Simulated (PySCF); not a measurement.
# C5H6O2S: a tour of settings, part 2 of 2

PySCF 2.14.0. Atoms count from 0.

## Step 5: Ultraviolet spectrum: PBE0/pcSseg-1

What the job is given:

```
{"job": {"kind": "uv", "xc": "PBE0", "basis": "pcSseg-1", "nstates": 6, "ntriplets": 5, "tda": false, "grid": 3}, "charge": 0, "multiplicity": 1}
C      2.019793    -0.418312    -0.110760
C      0.554259    -0.284667    -0.107688
C     -0.433962    -1.089038    -0.481200
C     -1.783875    -0.561296    -0.300965
C     -1.868412     0.657184     0.213412
S     -0.194471     1.245156     0.518835
O      0.056279     1.389049     1.926878
O      0.133442     2.357169    -0.330891
H      2.389097    -0.309820     0.909578
H      2.338486    -1.376286    -0.516366
H      2.452160     0.390964    -0.699594
H     -0.297807    -2.076043    -0.894125
H     -2.630264    -1.167454    -0.584242
H     -2.735402     1.242922     0.434961
```

With the program's defaults for keys left out, this is: TDDFT PBE0/pcSseg-1, vertical, gas phase, core orbitals frozen in the response.

Log:

```text
coarse grid: 12952 points
cycle   1  E = -741.7776039040  dE =  2.075e+00  |g| = 1.127e+00  |ddm| = 3.841e+00
cycle   2  E = -741.0279512251  dE =  7.497e-01  |g| = 2.269e+00  |ddm| = 2.869e+00
cycle   3  E = -741.9978665421  dE = -9.699e-01  |g| = 2.441e-01  |ddm| = 2.187e+00
cycle   4  E = -742.0122168928  dE = -1.435e-02  |g| = 8.109e-02  |ddm| = 3.553e-01
cycle   5  E = -742.0136306940  dE = -1.414e-03  |g| = 3.321e-02  |ddm| = 1.000e-01
cycle   6  E = -742.0139002355  dE = -2.695e-04  |g| = 7.733e-03  |ddm| = 3.616e-02
cycle   7  E = -742.0139153850  dE = -1.515e-05  |g| = 1.855e-03  |ddm| = 7.921e-03
cycle   8  E = -742.0139161613  dE = -7.763e-07  |g| = 3.205e-04  |ddm| = 2.125e-03
final grid: 176488 points
cycle   9  E = -742.0851603885  dE = -1.905e-05  |g| = 1.142e-02  |ddm| = 3.250e-02
cycle  10  E = -742.0851156698  dE =  4.472e-05  |g| = 1.849e-02  |ddm| = 2.708e-02
cycle  11  E = -742.0851880001  dE = -7.233e-05  |g| = 2.633e-03  |ddm| = 1.824e-02
cycle  12  E = -742.0851892962  dE = -1.296e-06  |g| = 1.937e-04  |ddm| = 2.044e-03
cycle  13  E = -742.0851893052  dE = -8.992e-09  |g| = 7.651e-05  |ddm| = 3.587e-04
cycle  14  E = -742.0851893061  dE = -8.924e-10  |g| = 4.708e-05  |ddm| = 1.132e-04
cycle  15  E = -742.0851893065  dE = -4.779e-10  |g| = 8.801e-06  |ddm| = 4.331e-05
converged SCF energy = -742.0851893065

Static polarisability (au): isotropic 70.748, principal 47.231 79.039 85.972

Singlet excitations
state   eV       nm        f      main configurations
  1   4.2726    290.2   0.05351   H->L 0.97
  2   4.6777    265.1   0.00007   H-1->L 0.99
  3   5.3806    230.4   0.04507   H-2->L 0.96
  4   6.0905    203.6   0.00635   H-3->L 0.97
  5   6.0987    203.3   0.04448   H-4->L 0.97
  6   7.0990    174.7   0.00311   H-5->L 0.66, H->L+2 0.33

Triplet excitations (Tamm-Dancoff, eV): 2.6685 4.3744 4.5446 5.4782 5.5264
```

Wall time 27 s (1 thread of Arm Neoverse V1, shared host); peak memory 0.82 GiB.

This run: HOMO -7.46 eV, LUMO -2.24 eV; lowest singlet 4.27 eV.

## Step 6: NMR shieldings: PBE0/pcSseg-1

The job, as its differences from that of step 5:

```diff
@@ -1,2 +1,2 @@
-{"job": {"kind": "uv", "xc": "PBE0", "basis": "pcSseg-1", "nstates": 6, "ntriplets": 5, "tda": false, "grid": 3}, "charge": 0, "multiplicity": 1}
+{"job": {"kind": "nmr", "xc": "PBE0", "basis": "pcSseg-1", "pop": false, "scf": {"conv": 1e-11}}, "charge": 0, "multiplicity": 1}
 C      2.019793    -0.418312    -0.110760
```

With the program's defaults for keys left out, this is: GIAO PBE0/pcSseg-1 NMR shielding, non-relativistic, gas phase.

Log:

```text
final grid: 122440 points
cycle   1  E = -741.8470419464  dE =  2.078e+00  |g| = 1.132e+00  |ddm| = 3.838e+00
cycle   2  E = -741.0750401186  dE =  7.720e-01  |g| = 2.291e+00  |ddm| = 2.897e+00
cycle   3  E = -742.0689308781  dE = -9.939e-01  |g| = 2.449e-01  |ddm| = 2.218e+00
cycle   4  E = -742.0833621855  dE = -1.443e-02  |g| = 8.397e-02  |ddm| = 3.624e-01
cycle   5  E = -742.0848821443  dE = -1.520e-03  |g| = 3.448e-02  |ddm| = 1.038e-01
cycle   6  E = -742.0851733675  dE = -2.912e-04  |g| = 7.941e-03  |ddm| = 3.745e-02
cycle   7  E = -742.0851894503  dE = -1.608e-05  |g| = 1.883e-03  |ddm| = 8.210e-03
cycle   8  E = -742.0851902509  dE = -8.006e-07  |g| = 3.396e-04  |ddm| = 2.182e-03
cycle   9  E = -742.0851902749  dE = -2.405e-08  |g| = 2.100e-04  |ddm| = 5.173e-04
cycle  10  E = -742.0851902839  dE = -8.974e-09  |g| = 8.245e-05  |ddm| = 2.531e-04
cycle  11  E = -742.0851902851  dE = -1.239e-09  |g| = 4.379e-05  |ddm| = 1.053e-04
cycle  12  E = -742.0851902855  dE = -3.436e-10  |g| = 1.014e-05  |ddm| = 3.986e-05
cycle  13  E = -742.0851902855  dE = -1.091e-11  |g| = 8.259e-06  |ddm| = 1.591e-05
cycle  14  E = -742.0851902855  dE = -1.273e-11  |g| = 2.475e-06  |ddm| = 8.713e-06
cycle  15  E = -742.0851902855  dE =  1.819e-12  |g| = 8.053e-07  |ddm| = 2.876e-06
converged SCF energy = -742.0851902855

GIAO shielding tensors (ppm)
atom      isotropic    diamagn.    paramagn.     s11        s22        s33       span
  0 C      174.930     244.465     -69.535    161.046    176.024    187.721     26.674
  1 C       30.985     271.114    -240.129    -61.881     28.632    126.205    188.086
  2 C       62.529     250.983    -188.454    -38.526     77.261    148.853    187.378
  3 C       51.974     253.549    -201.576    -62.655     56.411    162.165    224.821
  4 C       45.569     263.449    -217.881    -42.351     49.165    129.892    172.243
  5 S      163.529    1051.267    -887.738     64.786    180.658    245.143    180.357
  6 O      159.683     398.304    -238.621     98.543    104.210    276.297    177.753
  7 O      158.876     398.258    -239.382     98.584    104.395    273.649    175.065
  8 H       29.351      28.060       1.292     24.567     28.083     35.404     10.837
  9 H       29.457      28.718       0.739     25.033     27.846     35.491     10.457
 10 H       29.358      28.065       1.292     24.574     28.122     35.377     10.803
 11 H       25.571      32.634      -7.063     23.761     24.322     28.629      4.868
 12 H       25.031      30.062      -5.032     23.853     24.215     27.024      3.171
 13 H       25.069      30.632      -5.563     24.077     25.041     26.090      2.014
```

Wall time 22 s (1 thread of Arm Neoverse V1, shared host); peak memory 0.79 GiB.

In short: δ C1 155.9, C4 141.4, C3 135.0, C2 124.4, H12 6.69, H13 6.65 ppm.

## Step 7: Side by side: NMR shifts

Shifts (ppm) of some atoms, chosen among heavy atoms and hydrogens apart, means over like atoms, with basis size and wall time:

```
            run     C1     C4     C3     C2   H13    H8     O6  functions  time
B3LYP/6-31++G**  147.2  130.5  123.5  113.8  6.50  2.19  153.5        184  33 s
  PBE0/pcSseg-1  155.9  141.4  135.0  124.4  6.65  2.33  176.8        173  22 s
```

## Step 8: Comparing the runs: electronic excitations

Excitations and ground-state properties, with basis size and wall time:

```csv
run,lowest singlet (eV),brightest (eV),f,gap (eV),α (Å³),μ (D),functions,time
PBE0/def2-SVPD in tetrahydrofuran,4.19,7.82,0.084,5.19,15.43,6.32,221,45 s
PBE0/pcSseg-1,4.27,4.27,0.054,5.23,10.48,4.67,173,27 s
```

## Step 9: Summary of results

This closing draws on all 2 parts.

| quantity | value |
| --- | --- |
| ¹³C shifts against TMS (B3LYP/6-31++G**) | 147.2, 130.5, 123.5, 113.8, 11.2 ppm |
| ¹H shifts against TMS (B3LYP/6-31++G**, means over atoms taken as alike) | 6.68, 6.50, 6.11, 2.19 ppm |
| ¹⁷O shifts against H2O (B3LYP/6-31++G**, means over atoms taken as alike) | 153.5 ppm |
| shieldings of S (B3LYP/6-31++G**) | S5 210.4 ppm |
| potential on the surface of density 0.002 e/bohr³, 1st and 99th percentile | -1.65 V and 1.53 V |
| largest coupling of the table (OPBE/def2-SVP) | ¹J(C,H) C4–H13, 262.4 Hz |
| lowest singlet (PBE0/def2-SVPD) | 4.19 eV (296 nm), f = 0.066 |
| brightest single state of those computed | state 12, 7.82 eV, f = 0.084 |
| lowest triplet | 2.62 eV |
| range of the shift of O6 (with its like atoms) | 153.5 to 176.8 ppm |
| range of the lowest singlet | 4.19 to 4.27 eV |

**Reading.** Single values in the summary come from the first sound run of each kind (B3LYP/6-31++G**; OPBE/def2-SVP; PBE0/def2-SVPD), which need not be the best level. At B3LYP/6-31++G**: The widest tensor belongs to C3: span 200 ppm, with a paramagnetic part of -186 ppm. At B3LYP/6-31++G**, counted by nearest atom on the grid, the HOMO lies on C1, C4 about 25 % each; C2 17 %, the LUMO on C1, C4 about 20 % each; C3 16 %. Of the pairs tabulated at OPBE/def2-SVP, C4–H13 couples most strongly (262.4 Hz; Fermi contact 262.1 Hz). Couplings across rotatable bonds belong to this one conformer; where others are populated, the observed values are averages. The lowest singlet, at 4.19 eV, is HOMO→LUMO 0.98 and is bright; of the 12 states computed, the strongest absorption comes from state 12 at 7.82 eV (the last computed, so partners may be missing). The lowest triplet lies 1.57 eV below the lowest singlet (triplets in Tamm-Dancoff, singlets in full TDDFT). Among the atoms with a shift in every run: In ppm, O6 (with its like atoms) moves most: its shift spreads over 23.3 ppm, from 153.5 (B3LYP/6-31++G**) to 176.8 (PBE0/pcSseg-1). The lowest singlet runs from 4.19 eV (PBE0/def2-SVPD in tetrahydrofuran) to 4.27 eV (PBE0/pcSseg-1), while the orbital gap spans 5.19 to 5.23 eV. The lowest state need not be the same one in every run. The runs solved for a few states only, so the brightest column depends on that window. Couplings from bases without tight functions are rough.
